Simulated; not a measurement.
# CsCuTe2: what a guessed cell relaxes into, part 2 of 3

Where does this trial cell of CsCuTe2 go when cell and atoms are let free?

DFT PBE, scalar-relativistic, plane waves, PAW. Earlier steps stand in the parts before.

### 3 Relaxation on the finer mesh

The input, input.yaml:

```yaml
crystal:
  lattice:
    - [4.57847053, 0.0, 0.0]
    - [0.0, 4.57847053, 0.0]
    - [0.0, 0.0, 6.47259709]
  atoms:
    - { symbol: Cs, position: [0.5, 0.5, 0.5] }
    - { symbol: Cu, position: [0.0, 0.0, 0.0] }
    - { symbol: Te, position: [0.0, 0.0, 0.5] }
    - { symbol: Te, position: [0.5, 0.5, 0.0] }
basis:
  ecutwfc: 420
kpoints:
  mp_grid: { grid: [10, 10, 8] }
hamiltonian:
  xc: pbe
scf:
  occupations: { method: gaussian, width: 0.1 }
output:
  forces: true
  stress: true
  eigenvalues: true
  write_density: true
  write_potential: true
  elf: true
  volumetric_format: npy
relax:
  adjacent_minimum: "off"
  f_tol: 0.01
  max_steps: 80
  cell: { stress_tol: 0.05 }
```

Run with:

```sh
> dft run input.yaml --threads 1 --pin off --max-ram 2048MiB --backend cpu --events-out ev --progress --plain --runs-dir out
```

The program printed:

```text
Warning: RAYON_NUM_THREADS=1 ignored (pool sized by the plan → 1); use --threads N
Engine: dft, aarch64-unknown-linux-gnu
Pseudopotentials: kind: paw
Pseudopotential: Cs, paw, valence charge 9, recommended cutoff 420 eV (normal), Cs.paw
Pseudopotential: Cu, paw, valence charge 19, recommended cutoff 420 eV (normal), Cu.paw
Pseudopotential: Te, paw, valence charge 16, recommended cutoff 420 eV (normal), Te.paw
Functional definition: PBE
  parameter kappa = 0.804
  parameter beta = 0.06672455060314922
  exchange = pbe_x(kappa = kappa, mu = beta*pi^2/3)
  correlation = pbe_c(beta = beta)
Crystal: 4 atoms, lattice volume = 135.681 Å³
Basis set: ecut = 420 eV, 2701 PW (Γ), exchange–correlation on 64×64×90 points (8 copies of the dense FFT grid, shifted against one another)
Bands: 36, of which v1, the nominal top of the filled ones, is band 30 counted from 1 (29 counted from 0)
Symmetry: 16 space group operations
Space group: P4/mmm (ITA 123), of the structure as read, at distance tolerance 5.1e-5 Å
k-points: 105 of 800
Non-local potential: Cs, projectors of the file, l = 0: 3, l = 1: 2, l = 2: 2, l = 3: 2
Non-local potential: Cu, projectors of the file, l = 0: 3, l = 1: 2, l = 2: 3, l = 3: 1
Non-local potential: Te, projectors of the file, l = 0: 2, l = 1: 2, l = 2: 2, l = 3: 2
PAW form: soft (Blöchl's): semilocal exchange-correlation on the pseudo side does not see the compensation charge
PAW one-centre angular grid: Cs, 194 points (default); XC on 64 Gauss nodes
PAW one-centre angular grid: Cu, 590 points (default); XC on 64 Gauss nodes
PAW one-centre angular grid: Te, 590 points (default); XC on 64 Gauss nodes
Initial density: superposition of atomic densities (neutral atoms: chi_scale 0, normalization atom), corrected by the library's trained network
Initial wavefunctions: pseudopotential atomic-orbital guess
Functional: x = pbe(κ = 0.804, μ = 0.2195149727645171), c = pbe(β = 0.06672455060314922)
SCF iter   1: F=—  HF=-26253.882628 eV  |F-HF|=—  |Δ(HF+E_count)|=         —  Δρ=5.70e-3  dr2=4.78e-2  ethr=1.77e-3  ⟨swp⟩=7.1  Hψ=16256  notcnv=0
preconditioner: auto → LDOS  [metal: Δε(μ)=0.002 eV  Ē_g=7.644 eV  σ=0.100 eV  W_gap=0.01  n_scr=36 (ndim 8)  ℏωp=17.5 eV  f_vac=0.035  D(μ)=8.56/eV (n_scr^D=98)  β→1.0]
SCF iter   2: F=—  HF=-26253.879104 eV  |F-HF|=—  |Δ(HF+E_count)|=   3.52e-3  Δρ=2.30e-3  dr2=9.20e-3  ethr=7.97e-5  ⟨swp⟩=1.9  Hψ=4931  notcnv=0  defer=2
SCF iter   3: F=—  HF=-26253.878996 eV  |F-HF|=—  |Δ(HF+E_count)|=   1.08e-4  Δρ=2.00e-3  dr2=4.90e-3  ethr=1.53e-5  ⟨swp⟩=2.0  Hψ=4616  notcnv=0  defer=2
SCF iter   4: F=—  HF=-26253.878588 eV  |F-HF|=—  |Δ(HF+E_count)|=   4.07e-4  Δρ=4.27e-4  dr2=2.27e-4  ethr=8.17e-6  ⟨swp⟩=2.0  Hψ=4359  notcnv=0  defer=2
SCF iter   5: F=—  HF=-26253.878598 eV  |F-HF|=—  |Δ(HF+E_count)|=   9.30e-6  Δρ=6.04e-4  dr2=4.16e-4  ethr=3.78e-7  ⟨swp⟩=2.0  Hψ=6815  notcnv=0  defer=2
SCF iter   6: F=—  HF=-26253.878552 eV  |F-HF|=—  |Δ(HF+E_count)|=   4.57e-5  Δρ=9.28e-5  dr2=2.22e-5  ethr=3.78e-7  ⟨swp⟩=2.0  Hψ=4519  notcnv=0  defer=2
SCF iter   7: F=—  HF=-26253.878514 eV  |F-HF|=—  |Δ(HF+E_count)|=   3.82e-5  Δρ=2.76e-5  dr2=1.95e-6  ethr=3.69e-8  ⟨swp⟩=2.0  Hψ=4774  notcnv=0  defer=2
SCF iter   8: F=—  HF=-26253.878514 eV  |F-HF|=—  |Δ(HF+E_count)|=   4.52e-7  Δρ=4.23e-5  dr2=2.36e-6  ethr=3.24e-9  ⟨swp⟩=2.0  Hψ=5265  notcnv=0  defer=2
SCF iter   9: F=—  HF=-26253.878514 eV  |F-HF|=—  |Δ(HF+E_count)|=   3.28e-7  Δρ=1.22e-5  dr2=2.14e-7  ethr=3.24e-9  ⟨swp⟩=1.9  Hψ=4083  notcnv=0  defer=2
SCF iter  10: F=-26253.878514 eV  HF=-26253.878514 eV  |F-HF|=1.69e-8  |Δ(HF+E_count)|=   4.18e-8  Δρ=3.74e-6  dr2=2.02e-8  ethr=1.67e-10  ⟨swp⟩=13.6  Hψ=26822  notcnv=0
SCF 1 converged in 10 iterations: F = -26253.878514 eV  dr2 = 2.02e-8
relax step   1: F+E_penalty+E_count = -26253.87851395 eV  Δ(F+E_penalty+E_count) = +0.000e0 eV  max|allowed force component| = 1.918e-29 eV/Å  Δτ_max = 0.0000 Å  P = +2.176 GPa  Ω = 135.681 Å³  (10 SCF iters, dr2 threshold 1.00e-7 eV, accepted)
Crystal: 4 atoms, lattice volume = 145.516 Å³
Basis set: ecut = 420 eV, 2845 PW (Γ), exchange–correlation on 64×64×90 points (8 copies of the dense FFT grid, shifted against one another)
Initial density: handed on by an earlier stage of this run
Initial wavefunctions: those handed on with the density
iter 1 solved again at ethr=3.51e-4 eV; its pass at ethr=3.10e-3 eV (dr2=2.11e-1 eV) is discarded
SCF iter   1: F=—  HF=-26253.987201 eV  |F-HF|=—  |Δ(HF+E_count)|=         —  Δρ=9.47e-3  dr2=2.13e-1  ethr=3.51e-4  ⟨swp⟩=2.0  Hψ=18449  notcnv=0
preconditioner: auto → LDOS  [metal: Δε(μ)=0.001 eV  Ē_g=7.546 eV  σ=0.100 eV  W_gap=0.00  n_scr=36 (ndim 8)  ℏωp=16.9 eV  f_vac=0.046  D(μ)=8.49/eV (n_scr^D=90)  β→1.0]
SCF iter   2: F=—  HF=-26253.969260 eV  |F-HF|=—  |Δ(HF+E_count)|=   1.79e-2  Δρ=2.34e-3  dr2=1.20e-2  ethr=3.51e-4  ⟨swp⟩=1.3  Hψ=3857  notcnv=0
SCF iter   3: F=—  HF=-26253.974295 eV  |F-HF|=—  |Δ(HF+E_count)|=   5.04e-3  Δρ=5.32e-3  dr2=3.21e-2  ethr=2.00e-5  ⟨swp⟩=2.0  Hψ=7062  notcnv=0
SCF iter   4: F=—  HF=-26253.970466 eV  |F-HF|=—  |Δ(HF+E_count)|=   3.83e-3  Δρ=4.98e-4  dr2=4.35e-4  ethr=2.00e-5  ⟨swp⟩=2.0  Hψ=6981  notcnv=0
SCF iter   5: F=—  HF=-26253.970610 eV  |F-HF|=—  |Δ(HF+E_count)|=   1.44e-4  Δρ=9.66e-4  dr2=1.03e-3  ethr=7.24e-7  ⟨swp⟩=2.0  Hψ=7303  notcnv=0
SCF iter   6: F=—  HF=-26253.970483 eV  |F-HF|=—  |Δ(HF+E_count)|=   1.27e-4  Δρ=1.72e-4  dr2=4.00e-5  ethr=7.24e-7  ⟨swp⟩=2.0  Hψ=4528  notcnv=0
SCF iter   7: F=—  HF=-26253.970418 eV  |F-HF|=—  |Δ(HF+E_count)|=   6.52e-5  Δρ=2.21e-5  dr2=1.43e-6  ethr=6.66e-8  ⟨swp⟩=2.0  Hψ=3929  notcnv=0
SCF iter   8: F=—  HF=-26253.970418 eV  |F-HF|=—  |Δ(HF+E_count)|=   2.43e-8  Δρ=1.15e-5  dr2=4.95e-7  ethr=6.67e-10  ⟨swp⟩=13.6  Hψ=30654  notcnv=0
SCF iter   9: F=-26253.970418 eV  HF=-26253.970418 eV  |F-HF|=1.16e-7  |Δ(HF+E_count)|=   1.06e-7  Δρ=5.94e-6  dr2=1.30e-7  ethr=6.67e-10  ⟨swp⟩=9.0  Hψ=24989  notcnv=0
SCF 2 converged in 9 iterations: F = -26253.970418 eV  dr2 = 1.30e-7
relax step   2: F+E_penalty+E_count = -26253.97041776 eV  Δ(F+E_penalty+E_count) = -9.190e-2 eV  max|allowed force component| = 6.212e-30 eV/Å  Δτ_max = 0.0000 Å  P = +0.451 GPa  Ω = 145.516 Å³  energy of the carried Pulay correction = -1.311e-3 eV  (9 SCF iters, dr2 threshold 4.00e-7 eV, accepted)
Crystal: 4 atoms, lattice volume = 148.869 Å³
Basis set: ecut = 420 eV, 2917 PW (Γ), exchange–correlation on 64×64×90 points (8 copies of the dense FFT grid, shifted against one another)
iter 1 solved again at ethr=4.38e-5 eV; its pass at ethr=3.10e-3 eV (dr2=2.63e-2 eV) is discarded
SCF iter   1: F=—  HF=-26253.991450 eV  |F-HF|=—  |Δ(HF+E_count)|=         —  Δρ=3.93e-3  dr2=2.64e-2  ethr=4.38e-5  ⟨swp⟩=2.0  Hψ=18157  notcnv=0
preconditioner: auto → LDOS  [metal: Δε(μ)=0.004 eV  Ē_g=7.515 eV  σ=0.100 eV  W_gap=0.02  n_scr=36 (ndim 8)  ℏωp=16.7 eV  f_vac=0.049  D(μ)=8.30/eV (n_scr^D=82)  β→1.0]
SCF iter   2: F=—  HF=-26253.988462 eV  |F-HF|=—  |Δ(HF+E_count)|=   2.99e-3  Δρ=1.22e-3  dr2=2.61e-3  ethr=4.38e-5  ⟨swp⟩=1.6  Hψ=3919  notcnv=0
SCF iter   3: F=—  HF=-26253.988995 eV  |F-HF|=—  |Δ(HF+E_count)|=   5.34e-4  Δρ=2.02e-3  dr2=5.17e-3  ethr=4.35e-6  ⟨swp⟩=2.0  Hψ=6606  notcnv=0
SCF iter   4: F=—  HF=-26253.988569 eV  |F-HF|=—  |Δ(HF+E_count)|=   4.26e-4  Δρ=8.35e-4  dr2=6.21e-4  ethr=4.35e-6  ⟨swp⟩=2.0  Hψ=6751  notcnv=0
SCF iter   5: F=—  HF=-26253.988478 eV  |F-HF|=—  |Δ(HF+E_count)|=   9.09e-5  Δρ=9.09e-5  dr2=2.58e-5  ethr=1.04e-6  ⟨swp⟩=2.0  Hψ=6703  notcnv=0
SCF iter   6: F=—  HF=-26253.988397 eV  |F-HF|=—  |Δ(HF+E_count)|=   8.12e-5  Δρ=2.52e-5  dr2=2.14e-6  ethr=4.29e-8  ⟨swp⟩=1.6  Hψ=4265  notcnv=0
SCF iter   7: F=—  HF=-26253.988396 eV  |F-HF|=—  |Δ(HF+E_count)|=   3.52e-7  Δρ=1.65e-5  dr2=6.79e-7  ethr=6.67e-10  ⟨swp⟩=12.0  Hψ=30663  notcnv=0
SCF iter   8: F=-26253.988396 eV  HF=-26253.988396 eV  |F-HF|=2.06e-7  |Δ(HF+E_count)|=   9.90e-8  Δρ=1.10e-5  dr2=2.18e-7  ethr=6.67e-10  ⟨swp⟩=9.3  Hψ=25733  notcnv=0
SCF 3 converged in 8 iterations: F = -26253.988396 eV  dr2 = 2.18e-7
relax step   3: F+E_penalty+E_count = -26253.98839602 eV  Δ(F+E_penalty+E_count) = -1.798e-2 eV  max|allowed force component| = 7.494e-30 eV/Å  Δτ_max = 0.0000 Å  P = -0.052 GPa  Ω = 148.869 Å³  energy of the carried Pulay correction = -1.735e-3 eV  (8 SCF iters, dr2 threshold 4.00e-7 eV, accepted)
[... 13 lines left out ...]
relax step   4: F+E_penalty+E_count = -26254.00436332 eV  Δ(F+E_penalty+E_count) = -1.597e-2 eV  max|allowed force component| = 4.930e-31 eV/Å  Δτ_max = 0.0000 Å  P = -0.285 GPa  Ω = 150.631 Å³  energy of the carried Pulay correction = -1.950e-3 eV  (8 SCF iters, dr2 threshold 4.00e-7 eV, accepted)
[... 12 lines left out ...]
relax step   5: F+E_penalty+E_count = -26254.00610675 eV  Δ(F+E_penalty+E_count) = -1.743e-3 eV  max|allowed force component| = 2.712e-30 eV/Å  Δτ_max = 0.0000 Å  P = -0.108 GPa  Ω = 149.347 Å³  energy of the carried Pulay correction = -1.789e-3 eV  (7 SCF iters, dr2 threshold 3.19e-7 eV, accepted)
[... 11 lines left out ...]
relax step   6: F+E_penalty+E_count = -26254.00670423 eV  Δ(F+E_penalty+E_count) = -5.975e-4 eV  max|allowed force component| = 1.104e-29 eV/Å  Δτ_max = 0.0000 Å  P = -0.004 GPa  Ω = 148.378 Å³  energy of the carried Pulay correction = -1.667e-3 eV  (7 SCF iters, dr2 threshold 5.39e-8 eV, accepted)
Basis set: ecut = 420 eV, 2905 PW (Γ), exchange–correlation on 72×72×90 points (8 copies of the dense FFT grid, shifted against one another)
Initial wavefunctions: pseudopotential atomic-orbital guess (no wavefunctions were taken with the density)
iter 1 solved again at ethr=2.51e-7 eV; its pass at ethr=3.10e-3 eV (dr2=1.50e-4 eV) is discarded
SCF iter   1: F=—  HF=-26253.992940 eV  |F-HF|=—  |Δ(HF+E_count)|=         —  Δρ=7.02e-4  dr2=2.60e-5  ethr=2.51e-7  ⟨swp⟩=3.9  Hψ=25635  notcnv=0
preconditioner: auto → LDOS  [metal: Δε(μ)=0.003 eV  Ē_g=7.536 eV  σ=0.100 eV  W_gap=0.02  n_scr=28 (ndim 8)  ℏωp=16.7 eV  f_vac=0.047  D(μ)=7.59/eV (n_scr^D=66)  β→1.0]
SCF iter   2: F=—  HF=-26254.008236 eV  |F-HF|=—  |Δ(HF+E_count)|=   1.53e-2  Δρ=2.28e-4  dr2=5.95e-5  ethr=4.33e-8  ⟨swp⟩=2.3  Hψ=6830  notcnv=0
SCF iter   3: F=—  HF=-26254.008227 eV  |F-HF|=—  |Δ(HF+E_count)|=   9.56e-6  Δρ=4.03e-5  dr2=4.45e-6  ethr=4.33e-8  ⟨swp⟩=2.0  Hψ=6731  notcnv=0
SCF iter   4: F=—  HF=-26254.008234 eV  |F-HF|=—  |Δ(HF+E_count)|=   7.83e-6  Δρ=1.42e-4  dr2=2.27e-5  ethr=7.41e-9  ⟨swp⟩=2.0  Hψ=6900  notcnv=0  recentre
SCF iter   5: F=—  HF=-26254.008232 eV  |F-HF|=—  |Δ(HF+E_count)|=   2.78e-6  Δρ=3.67e-5  dr2=1.71e-6  ethr=7.41e-9  ⟨swp⟩=2.0  Hψ=6769  notcnv=0
SCF iter   6: F=—  HF=-26254.008232 eV  |F-HF|=—  |Δ(HF+E_count)|=   2.18e-8  Δρ=9.35e-6  dr2=1.25e-7  ethr=2.85e-9  ⟨swp⟩=2.0  Hψ=4142  notcnv=0
SCF iter   7: F=—  HF=-26254.008232 eV  |F-HF|=—  |Δ(HF+E_count)|=  9.93e-10  Δρ=3.48e-6  dr2=2.24e-8  ethr=2.08e-10  ⟨swp⟩=1.2  Hψ=3811  notcnv=0
SCF iter   8: F=—  HF=-26254.008232 eV  |F-HF|=—  |Δ(HF+E_count)|=   1.81e-8  Δρ=5.57e-7  dr2=1.10e-9  ethr=3.73e-11  ⟨swp⟩=2.0  Hψ=4563  notcnv=0
SCF iter   9: F=—  HF=-26254.008232 eV  |F-HF|=—  |Δ(HF+E_count)|=  9.71e-10  Δρ=3.03e-7  dr2=1.71e-10  ethr=1.84e-12  ⟨swp⟩=2.0  Hψ=5371  notcnv=0
SCF iter  10: F=-26254.008232 eV  HF=-26254.008232 eV  |F-HF|=7.28e-12  |Δ(HF+E_count)|=  3.64e-12  Δρ=1.18e-7  dr2=2.42e-11  ethr=1.00e-12  ⟨swp⟩=6.1  Hψ=17312  notcnv=0
SCF 7 converged in 10 iterations: F = -26254.008232 eV  dr2 = 2.42e-11
relax step   7: F+E_penalty+E_count = -26254.00823158 eV  Δ(F+E_penalty+E_count) = -1.527e-3 eV  max|allowed force component| = 1.026e-29 eV/Å  Δτ_max = 0.0000 Å  P = +0.001 GPa  Ω = 148.378 Å³  stress off target by 1.53e-2 GPa  SCF on the basis re-selected at this cell (its energy is not comparable with the rows above)  (10 SCF iters)
basis re-selected at this cell: Δ(F+E_penalty+E_count) = -1.527e-3 eV, ΔP = +0.005 GPa vs the last step (what re-selecting the basis moved, of the pressure what is left beyond the Pulay correction that the steps carried, after the strain that the cell walked since its last selection, with what the two solves' SCF thresholds leave and, on support functions, any second-order correction that the steps lacked; it is no measure of the basis error at this ecutwfc). The dense FFT grid was sized anew with the basis: this SCF ran on 36×36×45 points, the steps before it on 32×32×45, so part of this shift can come from that change (see relax.cell in the input reference). This SCF's stress stands 1.53e-2 GPa from its target on what of the cell is left free (relax.cell.stress_tol is 5.00e-2 GPa) and its largest allowed force component is 1.03e-29 eV/Å (relax.f_tol is 1.00e-2 eV/Å): within both
SCF converged after 10 iterations
Free energy (F): -26254.008232 eV
Harris-Foulkes:  -26254.008232 eV  (|F-HF|=7.28e-12)
Internal energy: -26253.970285 eV  (E = F + TS)
E sigma→0 (E₀):  -26253.989258 eV
Entropy (-TS):   -0.037947 eV (-9.487 meV/atom)
Fermi energy:    5.717251 eV
--- Per-component energies (eV) ---
  E_band       = -1160.499456
  E_kinetic    = 801.749895
  E_local      = -9228.979216  (includes V_loc(G=0)·N_el)
  E_nonlocal   = -184.096212
  E_hartree    = 4576.756345
  E_xc         = -507.369976
  E_vxc        = -443.395846  (∫ρ·V_xc dr)
  E_paw        = -16068.737871  (= ΣΔE_a)
  E_vpaw       = -1259.290416  (= ΣTr[D̂ρ^β])
  E_aug_tail   = -0.000083  (compensation charges beyond the density's cutoff)
  E_ewald      = -5643.293166
  E_smearing   = -0.037947  (= −TS)
  E_closure    = 0.000000  (closes the sum)
  Σ components = -26254.008232   (vs F -26254.008232, Δ=0.00e0)
--- Forces (eV/Å), atoms counted from 1 ---
  atom   1  Cs    -0.00000000     0.00000000     0.00000000
  atom   2  Cu    -0.00000000    -0.00000000     0.00000000
  atom   3  Te    -0.00000000    -0.00000000     0.00000000
  atom   4  Te    -0.00000000    -0.00000000     0.00000000
  max |Σ_I F_I| component: 2.21e-29 eV/Å
--- Stress (GPa, compression-positive) ---
        0.008457       0.000000       0.000000
        0.000000       0.008457       0.000000
        0.000000       0.000000      -0.015285
  P = ⅓ Tr σ = 0.0005 GPa (0.005 kbar)
--- Band table (eV; the first three rows and the last of 105) ---
  k-point 0: bands = ["-105.4580", "-62.9559", "-62.8248", "-62.8248", "-30.4710", "-30.4306", "-30.4306", "-30.3323", "-30.3297", "-29.9535", "-29.9261", "-29.9261", "-29.8558", "-29.8490", "-14.9580", "-4.3849", "-3.9165", "-2.5944", "-1.9005", "-1.9005", "4.2985", "4.3276", "4.3483", "4.3483", "4.3847", "4.4038", "5.0095", "5.0095", "5.9060", "5.9126", "5.9126", "6.3224", "8.8632", "10.7771", "10.7771", "11.0954"]
  k-point 1: bands = ["-105.4580", "-62.9559", "-62.8248", "-62.8248", "-30.4709", "-30.4306", "-30.4306", "-30.3323", "-30.3297", "-29.9535", "-29.9261", "-29.9261", "-29.8558", "-29.8490", "-14.9576", "-4.4904", "-3.9390", "-2.3676", "-1.8983", "-1.8983", "3.9512", "4.3411", "4.3411", "4.3852", "4.4039", "4.4767", "4.9909", "4.9909", "5.8163", "5.9088", "5.9088", "6.4151", "8.8876", "10.9387", "10.9387", "11.1023"]
  k-point 2: bands = ["-105.4580", "-62.9559", "-62.8248", "-62.8248", "-30.4709", "-30.4306", "-30.4306", "-30.3323", "-30.3297", "-29.9535", "-29.9261", "-29.9261", "-29.8558", "-29.8490", "-14.9566", "-4.7054", "-3.9544", "-1.8930", "-1.8930", "-1.8752", "3.5643", "4.3244", "4.3244", "4.3862", "4.4041", "4.5059", "4.9434", "4.9434", "5.1138", "5.9055", "5.9055", "7.1581", "8.9515", "11.1058", "11.3730", "11.3730"]
  k-point 104: bands = ["-105.4580", "-62.9559", "-62.8248", "-62.8248", "-30.4708", "-30.4307", "-30.4307", "-30.3320", "-30.3298", "-29.9533", "-29.9261", "-29.9261", "-29.8560", "-29.8486", "-14.9191", "-4.7643", "-3.9104", "-2.2111", "-2.2111", "-1.1075", "3.2497", "3.8589", "3.8589", "4.2729", "4.2729", "4.2866", "4.4758", "4.4836", "4.5642", "5.7654", "5.7654", "8.6020", "11.0951", "11.1408", "11.1408", "12.4758"]
--- Relaxed structure (6 steps of the walk, 6 accepted, 1 SCFs on fresh bases) ---
  F+E_penalty+E_count = -26254.00823158 eV   max|allowed force component| = 1.026e-29 eV/Å   (the final SCF, on the basis selected at the relaxed cell)
  cell:  # Å, volume = 148.3777 Å³
    - [4.853786835056405, 1.4586128250766833e-33, 0.0]
    - [2.145018860406887e-33, 4.853786835056405, 0.0]
    - [0.0, 0.0, 6.298066916683169]
  atoms:
    - { symbol: Cs, position: [0.49999999999999994, 0.49999999999999994, 0.49999999999999994] }
    - { symbol: Cu, position: [5.870192384355214e-35, -1.3145287354749253e-36, 0.0] }
    - { symbol: Te, position: [1.0356021694163397e-34, -1.3145287354749253e-36, 0.49999999999999994] }
    - { symbol: Te, position: [0.49999999999999994, 0.49999999999999994, 0.0] }
```

Wall time 5.2 min (1 thread of Arm Neoverse V1, shared host); peak memory 0.7 GiB.

Step by step:

| step | E - E(step 1) (eV/cell) | largest force component (eV/Å) | pressure (GPa) | volume (Å³) |
| --- | --- | --- | --- | --- |
| 1 | 0.0000 | 0.0000 | 2.18 | 135.68 |
| 2 | -0.0919 | 0.0000 | 0.45 | 145.52 |
| 3 | -0.1099 | 0.0000 | -0.05 | 148.87 |
| 4 | -0.1258 | 0.0000 | -0.29 | 150.63 |
| 5 | -0.1276 | 0.0000 | -0.11 | 149.35 |
| 6 | -0.1282 | 0.0000 | 0.00 | 148.38 |
| 7 | -0.1297 | 0.0000 | 0.00 | 148.38 |

Step 1 is the start. Step 7 repeats the geometry before it on a plane-wave basis chosen anew for that cell, so its energy need not be comparable with the rows above.

|  | before | after | change |
| --- | --- | --- | --- |
| a (Å) | 4.578 | 4.854 | +6.0 % |
| b (Å) | 4.578 | 4.854 | +6.0 % |
| c (Å) | 6.473 | 6.298 | -2.7 % |
| volume (Å³/atom) | 33.92 | 37.09 | +9.4 % |
| shortest distance (Å) | 3.236 | 3.149 | -2.7 % |
| space group (0.01 Å) | P4/mmm | P4/mmm | same |

The run keeps the 16 symmetry operations of the start, so it could not have lowered the symmetry.

Density in a lattice plane of the grid's cell (edges 4.85 and 6.30 Å, at 0.500 of the third edge), which holds Cs and Te.

Ten even steps from '0' (0.01 e/Å³) to '9' (16.34 e/Å³):
```
000000025652000000
000000001110000000
000000000000000000
000000000000000000
000000000000000000
000000000000000000
000000000000000000
000000000000000000
000000000000000000
000000000000000000
000000000000000000
000000000000000000
000000000000000000
000000000000000000
000000000000000000
000000000000000000
000000000000000000
000000001110000000
000000025652000000
000000037973000000
```
Columns run along the first of these edges and rows up along the second, over one cell in 18 and 20 even steps from the bottom left corner. Atoms in the plane (fractional): Cs at (0.50, 0.50), Te at (0.50, 0.00).

ELF in the same plane.

Ten even steps from ' ' (0.01) to '@' (0.88):
```
    ::**##**++--      --++**##**::  
    ::++####**++------++**####++::  
    ..--++####**++++++**####++--..  
      ..::==++++++++++++++==::..    
          ....::::::::::....        
          ..--==++**++==--..        
        ..==##@@@@@@@@@@##==..      
        ==%%@@@@%%%%%%@@@@%%==      
      ..++@@@@%%--..--%%@@@@++..    
      ..**@@@@**      **@@@@**..    
      ..++@@@@%%--..--%%@@@@++..    
        ==%%@@@@%%%%%%@@@@%%==      
        ..==##@@@@@@@@@@##==..      
          ..--==++**++==--..        
          ....::::::::::....        
      ..::==++++++++++++++==::..    
    ..--++####**++++++**####++--..  
    ::++####**++------++**####++::  
    ::**##**++--      --++**##**::  
    --**##**++::  ..  ::++**##**--  
```
Columns run along the first of these edges and rows up along the second, over one cell in 18 and 20 even steps from the bottom left corner. Atoms in the plane (fractional): Cs at (0.50, 0.50), Te at (0.50, 0.00).

Both are smooth fields of the valence electrons: close to the nuclei they are not physical.

The highest ELF values outside the cores: 0.75 beside Te, off the lines to its neighbours, 1.4 Å from Te; 0.60 on the Te–Cu line, 1.4 Å from Te.

(Part 2 of 3 ends here.)
